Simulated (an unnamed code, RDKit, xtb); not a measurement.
# Which structure has the formula BSiH2IClO?, part 2 of 2

Given the formula BSiH2IClO (odd number of electrons) and nothing else, which arrangement of the atoms is the most stable in the gas at 400 K, and what are its properties?

xtb, the unnamed code and PySCF; isolated molecules. The steps go on from the part before.

### Step 9. Thermal terms of the finalists

At 400 K and 1 atm, ideal gas, rigid rotor and harmonic oscillator:

| label | SMILES | spin | point group | lowest mode (cm⁻¹) | zero-point (kcal/mol) | G − E (kcal/mol) |
| --- | --- | --- | --- | --- | --- | --- |
| c130c | ClBO[SiH]I | doublet | C1 | 18 | 17.5 | -15.5 |
| c164a | BO[Si](Cl)I | doublet | C1 | 48 | 17.8 | -14.8 |
| c756b | BO[Si](Cl)I | doublet | C1 | 28 | 17.8 | -15.2 |
| c385c | Cl[SiH]OBI | doublet | C1 | 25 | 17.4 | -15.2 |

Chiral structures get −RT ln 2 for their mirror image.

### Step 10. The final energy

Each finalist gets a single point at CCSD(T)/def2-SVP + MP2/def2-TZVPP - MP2/def2-SVP.

c130c, CCSD(T)/def2-SVP:

Input file input.yaml:

```yaml
crystal:
  periodic: [false, false, false]
  atoms:
    - {symbol: B, position_ang: [1.107627, -2.275372, 2.048286]}
    - {symbol: Cl, position_ang: [-0.331284, -3.318384, 2.132011]}
    - {symbol: I, position_ang: [2.283325, -0.745400, -2.228001]}
    - {symbol: O, position_ang: [1.440851, -1.689643, 0.885623]}
    - {symbol: Si, position_ang: [0.697772, -1.714860, -0.637209]}
    - {symbol: H, position_ang: [1.760006, -2.106348, 3.042610]}
    - {symbol: H, position_ang: [-0.508853, -0.830658, -0.559929]}
basis:
  gaussian: {orbitals: def2-SVP}
scf: {omitted_lower_state_checks: [cluster_reference]}
correlation: {method: ccsd_t, frozen_orbitals: {I: 4, B: 1, H: 0, O: 1, Cl: 5, Si: 5}}
magnetization: {spin_polarized: true, initial_magnetization: 1}
```

On the command line:

```console
$ dft run input.yaml --threads 2 --pin off --max-ram 4350MiB --events-out events.jsonl --progress --plain --runs-dir runs
```

Output, shortened:

```text
Warning: RAYON_NUM_THREADS=2 ignored (pool sized by the plan → 2); use --threads N
Functional definition: HF
  name "HF"
[...]
1033 factors; integrals over basis functions are off by at most 1.3e-3 eV
[...]
mean field -31173.88277341 eV, -1145.6190615060 hartree, gradient 2.4e-6 eV, S^2 0.755408; 0 other end points of the search recorded, 0 dependent functions left out
16 core orbitals not correlated: weight in the atoms' cores, before any rotation towards them, 1.000 or more for the frozen orbitals, at most 0.000 for the correlated occupied ones
reference -31173.88277341 eV, -1145.6190615060 hartree; 20, 19 occupied and 64, 65 virtual orbitals, 1033 factors
second order -15.98607930 eV of doubles, -0.00000000 eV of singles
cycle   1  -16.55959398 eV  change   -5.7e-1 eV  update   1.0e-1
[...]
cycle  11  -17.07900120 eV  change   -2.0e-5 eV  update   1.6e-5
perturbative correction -0.45652235 eV, -0.0167768870 hartree
Total energy: -31191.41829696 eV, -1146.2634801106 hartree
Checks for a lower state left out: cluster_reference
```

Wall time 39 s (2 threads of Arm Neoverse V1, shared host); peak memory 0.89 GiB.

### Step 11. c130c at MP2/def2-TZVPP

Changes to input.yaml since step 10:

```diff
@@ -11,5 +11,4 @@
 basis:
-  gaussian: {orbitals: def2-SVP}
-scf: {omitted_lower_state_checks: [cluster_reference]}
-correlation: {method: ccsd_t, frozen_orbitals: {I: 4, B: 1, H: 0, O: 1, Cl: 5, Si: 5}}
+  gaussian: {orbitals: def2-TZVPP}
 magnetization: {spin_polarized: true, initial_magnetization: 1}
+correlation: {method: mp2, frozen_orbitals: {I: 4, B: 1, H: 0, O: 1, Cl: 5, Si: 5}}
```

On the command line:

```console
$ dft run input.yaml --threads 2 --pin off --max-ram 4350MiB --events-out events.jsonl --progress --plain --runs-dir runs
```

Output:

```text
Warning: RAYON_NUM_THREADS=2 ignored (pool sized by the plan → 2); use --threads N
[... 2 set-up lines as earlier in the session ...]
  exchange = exact_x
  correlation = 0
1526 factors; integrals over basis functions are off by at most 1.1e-3 eV
mean field evaluation 1: about -31181.2778 eV, gradient 2.6e1 eV
mean field evaluation 2: about -31181.2856 eV, gradient 2.6e1 eV
mean field evaluation 4: about -31184.4924 eV, gradient 3.0e0 eV
mean field evaluation 8: about -31184.6129 eV, gradient 2.1e-1 eV
mean field -31184.61407432 eV, -1146.0134295408 hartree, gradient 1.5e-6 eV, S^2 0.757184; 0 other end points of the search recorded, 0 dependent functions left out
16 core orbitals not correlated: weight in the atoms' cores, before any rotation towards them, 1.000 or more for the frozen orbitals, at most 0.000 for the correlated occupied ones
reference -31184.61407432 eV, -1146.0134295408 hartree; 20, 19 occupied and 188, 189 virtual orbitals, 1526 factors
second order -30.12074617 eV of doubles, -0.00000000 eV of singles
Total energy: -31214.73482049 eV, -1147.1203465458 hartree
```

Run time: 11 s. Hardware: 2 threads of Arm Neoverse V1, shared host; peak memory 0.71 GiB.

### Step 12. c164a at CCSD(T)/def2-SVP

Input file input.yaml:

```yaml
crystal:
  periodic: [false, false, false]
  atoms:
    - {symbol: B, position_ang: [-0.100321, 0.120973, 1.900251]}
    - {symbol: Cl, position_ang: [3.288196, -0.874184, -0.453036]}
    - {symbol: I, position_ang: [0.359551, 0.960812, -1.896969]}
    - {symbol: O, position_ang: [1.148904, 0.160168, 1.362005]}
    - {symbol: Si, position_ang: [1.934139, 0.628083, -0.029440]}
    - {symbol: H, position_ang: [-0.188505, -0.201640, 3.060746]}
    - {symbol: H, position_ang: [-1.061997, 0.401593, 1.220468]}
basis:
  gaussian:
    orbitals: def2-SVP
magnetization:
  spin_polarized: true
  initial_magnetization: 1
correlation:
  method: ccsd_t
  frozen_orbitals: {I: 4, B: 1, H: 0, O: 1, Cl: 5, Si: 5}
scf:
  omitted_lower_state_checks: [cluster_reference]
```

On the command line:

```console
$ dft run input.yaml --threads 2 --pin off --max-ram 4350MiB --events-out events.jsonl --progress --plain --runs-dir runs
```

Output, shortened:

```text
Warning: RAYON_NUM_THREADS=2 ignored (pool sized by the plan → 2); use --threads N
[... 2 set-up lines as earlier in the session ...]
[...]
1033 factors; integrals over basis functions are off by at most 1.1e-3 eV
[...]
mean field -31173.73096388 eV, -1145.6134826087 hartree, gradient 2.4e-6 eV, S^2 0.758423; 0 other end points of the search recorded, 0 dependent functions left out
16 core orbitals not correlated: weight in the atoms' cores, before any rotation towards them, 1.000 or more for the frozen orbitals, at most 0.000 for the correlated occupied ones
reference -31173.73096388 eV, -1145.6134826087 hartree; 20, 19 occupied and 64, 65 virtual orbitals, 1033 factors
second order -15.92922090 eV of doubles, -0.00000000 eV of singles
cycle   1  -16.49635799 eV  change   -5.7e-1 eV  update   1.0e-1
[...]
cycle  11  -17.01350216 eV  change   -2.2e-5 eV  update   2.1e-5
perturbative correction -0.44820023 eV, -0.0164710545 hartree
Total energy: -31191.19266627 eV, -1146.2551883355 hartree
Checks for a lower state left out: cluster_reference
```

Wall time 38 s (2 threads of Arm Neoverse V1, shared host); peak memory 0.9 GiB.

### Step 13. The ranking

Energies in kcal/mol from c130c; G adds the thermal terms to the CCSD(T)/def2-SVP + MP2/def2-TZVPP - MP2/def2-SVP energy. The columns left of the relaxed level are at the tight-binding geometries.

| label | SMILES | spin | GFN2-xTB | HF/STO-3G | r2SCAN-D4/def2-SVP | r2SCAN-D4/def2-SVP, relaxed | HF/def2-SVP | MP2/def2-SVP | CCSD(T)/def2-SVP + MP2/def2-TZVPP - MP2/def2-SVP | G | share at equilibrium | T1 |
| --- | --- | --- | --- | --- | --- | --- | --- | --- | --- | --- | --- | --- |
| c130c | ClBO[SiH]I | doublet | 0.0 | 0.0 | 0.0 | 0.0 | 0.0 | 0.0 | 0.0 | 0.0 | 64.8 % | 0.014 |
| c756b | BO[Si](Cl)I | doublet | 0.5 | 0.4 | 3.3 | 3.8 | 3.4 | 4.7 | 0.7 | 1.0 | 19.6 % | 0.014 |
| c164a | BO[Si](Cl)I | doublet | 0.9 | 0.8 | 2.8 | 3.8 | 3.5 | 4.8 | 0.4 | 1.2 | 15.0 % | 0.013 |
| c385c | Cl[SiH]OBI | doublet | 0.3 | 7.2 | 6.8 | 5.5 | 6.3 | 6.0 | 3.4 | 3.7 | 0.6 % | 0.014 |

Lowest found: c130c, `ClBO[SiH]I`, a doublet of point group C1. Bond lengths: B1–Cl2 1.779 Å, B1–O4 1.344 Å, I3–Si5 2.446 Å, O4–Si5 1.695 Å, B1–H6 1.201 Å, Si5–H7 1.498 Å. Angles: Cl2–B1–O4 119.8°, B1–O4–Si5 131.5°, I3–Si5–O4 107.1°, Cl2–B1–H6 118.9°, O4–B1–H6 121.3°, I3–Si5–H7 108.8°, O4–Si5–H7 107.3°.

```xyz
7

B     1.1076   -2.2754    2.0483
Cl   -0.3313   -3.3184    2.1320
I     2.2833   -0.7454   -2.2280
O     1.4409   -1.6896    0.8856
Si    0.6978   -1.7149   -0.6372
H     1.7600   -2.1063    3.0426
H    -0.5089   -0.8307   -0.5599
```

### Step 14. Density, orbitals and dipole (PBE0/def2-TZVPD)

Input file input.yaml:

```yaml
crystal:
  periodic: [false, false, false]
  atoms:
    - {symbol: B, position_ang: [1.107627, -2.275372, 2.048286]}
    - {symbol: Cl, position_ang: [-0.331284, -3.318384, 2.132011]}
    - {symbol: I, position_ang: [2.283325, -0.745400, -2.228001]}
    - {symbol: O, position_ang: [1.440851, -1.689643, 0.885623]}
    - {symbol: Si, position_ang: [0.697772, -1.714860, -0.637209]}
    - {symbol: H, position_ang: [1.760006, -2.106348, 3.042610]}
    - {symbol: H, position_ang: [-0.508853, -0.830658, -0.559929]}
basis:
  gaussian: {orbitals: def2-TZVPD}
hamiltonian: {xc: {name: PBE0}}
magnetization: {spin_polarized: true, initial_magnetization: 1}
output: {forces: true, orbitals: {seedname: orbitals}}
```

On the command line:

```console
$ dft run input.yaml --threads 2 --pin off --max-ram 4350MiB --events-out events.jsonl --progress --plain --runs-dir runs
```

Output, shortened:

```text
Warning: RAYON_NUM_THREADS=2 ignored (pool sized by the plan → 2); use --threads N
Functional definition: PBE0
  name "PBE0"
[...]
1514 factors; their error is unknown
[...]
mean field -31252.01876708 eV, -1148.4905063109 hartree, gradient 7.0e-5 eV, S^2 0.753180; 0 other end points of the search recorded, 0 dependent functions left out
[...]
reference -31252.01881468 eV, -1148.4905080602 hartree; 36, 35 occupied and 207, 208 virtual orbitals, 1514 factors
Total energy: -31252.01881468 eV, -1148.4905080602 hartree
Atom 0 at     1.107627    -2.275372     2.048286 Å, force     0.006200     0.038716    -0.071045 eV/Å
Atom 1 at    -0.331284    -3.318384     2.132011 Å, force     0.160583     0.099819     0.040550 eV/Å
Atom 2 at     2.283325    -0.745400    -2.228001 Å, force    -0.118470    -0.071957     0.121793 eV/Å
Atom 3 at     1.440851    -1.689643     0.885623 Å, force    -0.311268    -0.084780    -0.387197 eV/Å
Atom 4 at     0.697772    -1.714860    -0.637209 Å, force     0.324111     0.140261     0.526313 eV/Å
Atom 5 at     1.760006    -2.106348     3.042610 Å, force    -0.158824    -0.052220    -0.226402 eV/Å
Atom 6 at    -0.508853    -0.830658    -0.559929 Å, force     0.097668    -0.069839    -0.004012 eV/Å
Dipole moment:    -0.049873     0.045153    -0.041153 e Å
```

It took 20 s on 2 threads of Arm Neoverse V1, shared host; peak memory 0.99 GiB.

### Step 15. Frequencies after a tight-binding relaxation (GFN2-xTB)

Input file start.xyz:

```xyz
7
c130c
B      1.107627    -2.275372     2.048286
Cl    -0.331284    -3.318384     2.132011
I      2.283325    -0.745400    -2.228001
O      1.440851    -1.689643     0.885623
Si     0.697772    -1.714860    -0.637209
H      1.760006    -2.106348     3.042610
H     -0.508853    -0.830658    -0.559929
```

On the command line:

```console
$ xtb start.xyz --gfn 2 --ohess tight --uhf 1
```

Output, shortened:

```text
* xtb version 6.7.1
[...]
          :  # basis functions                  40          :
[...]
          :  # electrons                        29          :
[...]
          :  Hamiltonian                  GFN2-xTB          :
[...]
          :  net charge                          0          :
          :  unpaired electrons                  1          :
[...]
   *** convergence criteria satisfied after 17 iterations ***
[...]
   *** GEOMETRY OPTIMIZATION CONVERGED AFTER 42 ITERATIONS ***
[...]
   *** convergence criteria satisfied after 3 iterations ***
[...]
         ::                     SUMMARY                     ::
         :::::::::::::::::::::::::::::::::::::::::::::::::::::
         :: total energy             -16.541048784116 Eh    ::
         :: gradient norm              0.000280531718 Eh/a0 ::
         :: HOMO-LUMO gap              2.520004252820 eV    ::
         ::.................................................::
         :: SCC energy               -16.612251414319 Eh    ::
         :: -> isotropic ES            0.064266666247 Eh    ::
         :: -> anisotropic ES         -0.010191028204 Eh    ::
         :: -> anisotropic XC         -0.011082738639 Eh    ::
         :: -> dispersion             -0.006201961337 Eh    ::
         :: repulsion energy           0.071202630204 Eh    ::
         :: add. restraining           0.000000000000 Eh    ::
         :: total charge               0.000000000000 e     ::
         :::::::::::::::::::::::::::::::::::::::::::::::::::::
[...]
        15        1.0000           -0.3419677              -9.3054 (HOMO)
        16                         -0.2493598              -6.7854 (LUMO)
[...]
     #   Z          covCN         q      C6AA      α(0)
     1   5          2.580     0.435    15.958     6.808
     2  17          0.832    -0.273   107.772    15.881
     3  53          0.868    -0.151   382.986    33.784
     4   8          1.571    -0.392    20.740     6.145
     5  14          2.586     0.489   175.788    29.098
     6   1          0.938    -0.084     5.034     3.508
     7   1          0.921    -0.024     3.506     2.928
[...]
          | TOTAL ENERGY              -16.541048784122 Eh   |
          | TOTAL ENTHALPY            -16.506171879262 Eh   |
          | TOTAL FREE ENERGY         -16.548656066903 Eh   |
          | GRADIENT NORM               0.000280436996 Eh/α |
[...]
```

### Step 16. The cation at the same geometry (PBE0/def2-TZVPD)

Changes to input.yaml since step 14:

```diff
@@ -12,4 +12,3 @@
   gaussian: {orbitals: def2-TZVPD}
+total_charge: 1
 hamiltonian: {xc: {name: PBE0}}
-magnetization: {spin_polarized: true, initial_magnetization: 1}
-output: {forces: true, orbitals: {seedname: orbitals}}
```

On the command line:

```console
$ dft run input.yaml --threads 2 --pin off --max-ram 4350MiB --events-out events.jsonl --progress --plain --runs-dir runs
```

Output:

```text
Warning: RAYON_NUM_THREADS=2 ignored (pool sized by the plan → 2); use --threads N
[... 2 set-up lines as earlier in the session ...]
  parameter a = 0.25
  parameter kappa = 0.804
  parameter beta = 0.06672455060314922
  exchange = (1 - a)*pbe_x(kappa = kappa, mu = beta*pi^2/3) + a*exact_x
  correlation = pbe_c(beta = beta)
1514 factors; their error is unknown
mean field evaluation 1: about -31232.2888 eV, gradient 7.8e1 eV
mean field evaluation 2: about -31130.2625 eV, gradient 2.0e2 eV
mean field evaluation 4: about -31242.7741 eV, gradient 1.5e1 eV
mean field evaluation 8: about -31243.2015 eV, gradient 1.6e-1 eV
mean field evaluation 16: about -31243.4688 eV, gradient 6.8e-4 eV
mean field -31243.46878986 eV, -1148.1763004434 hartree, gradient 3.1e-5 eV, S^2 0.000000; 0 other end points of the search recorded, 0 dependent functions left out
reference -31243.46883549 eV, -1148.1763021206 hartree; 35, 35 occupied and 208, 208 virtual orbitals, 1514 factors
Total energy: -31243.46883549 eV, -1148.1763021206 hartree
```

Run time: 7.5 s. Hardware: 2 threads of Arm Neoverse V1, shared host.

Difference from the parent: 8.55 eV. Only this spin of the product was run; a higher spin can lie lower.

### Step 17. The anion at the same geometry (PBE0/def2-TZVPD)

Input file input.yaml:

```yaml
crystal:
  periodic: [false, false, false]
  atoms:
    - symbol: B
      position_ang: [1.107627, -2.275372, 2.048286]
    - symbol: Cl
      position_ang: [-0.331284, -3.318384, 2.132011]
    - symbol: I
      position_ang: [2.283325, -0.745400, -2.228001]
    - symbol: O
      position_ang: [1.440851, -1.689643, 0.885623]
    - symbol: Si
      position_ang: [0.697772, -1.714860, -0.637209]
    - symbol: H
      position_ang: [1.760006, -2.106348, 3.042610]
    - symbol: H
      position_ang: [-0.508853, -0.830658, -0.559929]
basis:
  gaussian:
    orbitals: def2-TZVPD
total_charge: -1
hamiltonian:
  xc: pbe0
scf:
  lower_state_search: "off"
```

On the command line:

```console
$ dft run input.yaml --threads 2 --pin off --max-ram 4350MiB --events-out events.jsonl --progress --plain --runs-dir runs
```

Output, shortened:

```text
Warning: RAYON_NUM_THREADS=2 ignored (pool sized by the plan → 2); use --threads N
[... 2 set-up lines as earlier in the session ...]
[...]
1514 factors; their error is unknown
[...]
mean field -31253.65576746 eV, -1148.5506649653 hartree, gradient 6.6e-6 eV, S^2 0.000000; 0 other end points of the search recorded, 0 dependent functions left out
reference -31253.65581895 eV, -1148.5506668575 hartree; 36, 36 occupied and 207, 207 virtual orbitals, 1514 factors
Total energy: -31253.65581895 eV, -1148.5506668575 hartree
Checks for a lower state left out: stability, starts, cluster_reference, orbital_swaps, neighbouring_geometries, increment
```

Wall time 5.1 s (2 threads of Arm Neoverse V1, shared host).

Parent less the species with the added electron: 1.64 eV.

### Step 18. The quartet at the same geometry (PBE0/def2-TZVPD)

Changes to input.yaml since step 17:

```diff
@@ -20,6 +20,6 @@
     orbitals: def2-TZVPD
-total_charge: -1
 hamiltonian:
-  xc: pbe0
-scf:
-  lower_state_search: "off"
+  xc: {name: PBE0}
+magnetization:
+  spin_polarized: true
+  initial_magnetization: 3
```

On the command line:

```console
$ dft run input.yaml --threads 2 --pin off --max-ram 4350MiB --events-out events.jsonl --progress --plain --runs-dir runs
```

Output, shortened:

```text
Warning: RAYON_NUM_THREADS=2 ignored (pool sized by the plan → 2); use --threads N
[... 7 set-up lines as earlier in the session ...]
1514 factors; their error is unknown
mean field evaluation 1: about -31233.5096 eV, gradient 4.7e1 eV
mean field evaluation 2: about -31018.9529 eV, gradient 1.7e2 eV
mean field evaluation 4: about -31237.7486 eV, gradient 3.2e1 eV
mean field evaluation 8: about -31246.1497 eV, gradient 7.6e-1 eV
mean field evaluation 16: about -31246.4513 eV, gradient 1.1e-1 eV
mean field evaluation 32: about -31246.4568 eV, gradient 1.8e-5 eV
mean field -31246.45681316 eV, -1148.2861082745 hartree, gradient 3.9e-6 eV, S^2 3.756611; 6 other end points of the search recorded, 0 dependent functions left out
reference -31246.45687659 eV, -1148.2861106054 hartree; 37, 34 occupied and 206, 209 virtual orbitals, 1514 factors
Total energy: -31246.45687659 eV, -1148.2861106054 hartree
```

Wall time 66 s (2 threads of Arm Neoverse V1, shared host); peak memory 1.5 GiB.

It lies 5.56 eV above the doublet.

### Step 19. Results

What follows sums up all 2 parts.

```
                                                     quantity                                                                                 value
                                       lowest structure found                                                               ClBO[SiH]I, doublet, C1
                                                next finalist                                        BO[Si](Cl)I, doublet, 1.0 kcal/mol higher in G
                    share at equilibrium, among the finalists                                                                                64.8 %
                                                       funnel  150 starts, 92 minima at GFN2-xTB, 17 screening runs, 1 rescued, 6 relaxed, 4 ranked
harmonic wavenumbers, lowest and highest (r2SCAN-D4/def2-SVP)                                                                      18 and 2678 cm⁻¹
                          rotational constants, same geometry                                                         0.3502, 0.01551, 0.01498 cm⁻¹
                              dipole moment (PBE0/def2-TZVPD)                                                                                0.38 D
         HOMO energy (highest over α and β) (PBE0/def2-TZVPD)                                                                              -6.65 eV
          LUMO energy (lowest over α and β) (PBE0/def2-TZVPD)                                                                              -3.23 eV
           vertical ionisation energy (to the singlet cation)                                                                               8.55 eV
                                   vertical electron affinity                                                                               1.64 eV
                                vertical quartet less doublet                                                                              +5.56 eV
```

What this shows: The search ends on `ClBO[SiH]I`. Its margin of 1.0 kcal/mol is inside the likely error of CCSD(T)/def2-SVP + MP2/def2-TZVPP - MP2/def2-SVP with harmonic terms (about 1.5 kcal/mol), so the order of the first two is not settled. HF/STO-3G, r2SCAN-D4/def2-SVP, r2SCAN-D4/def2-SVP, relaxed, HF/def2-SVP and MP2/def2-SVP already put its bonding pattern lowest among the structures in one piece; GFN2-xTB favours the doublet Cl[SiH]OBI (c339b, not a finalist). Spin-orbit coupling, which matters for elements this heavy, is left out. 22 minima inside the window were never screened. Lowest found is not proven lowest: the search is finite, and each finalist counts with one conformer. Patterns outside the rules of the enumeration were met only by chance.
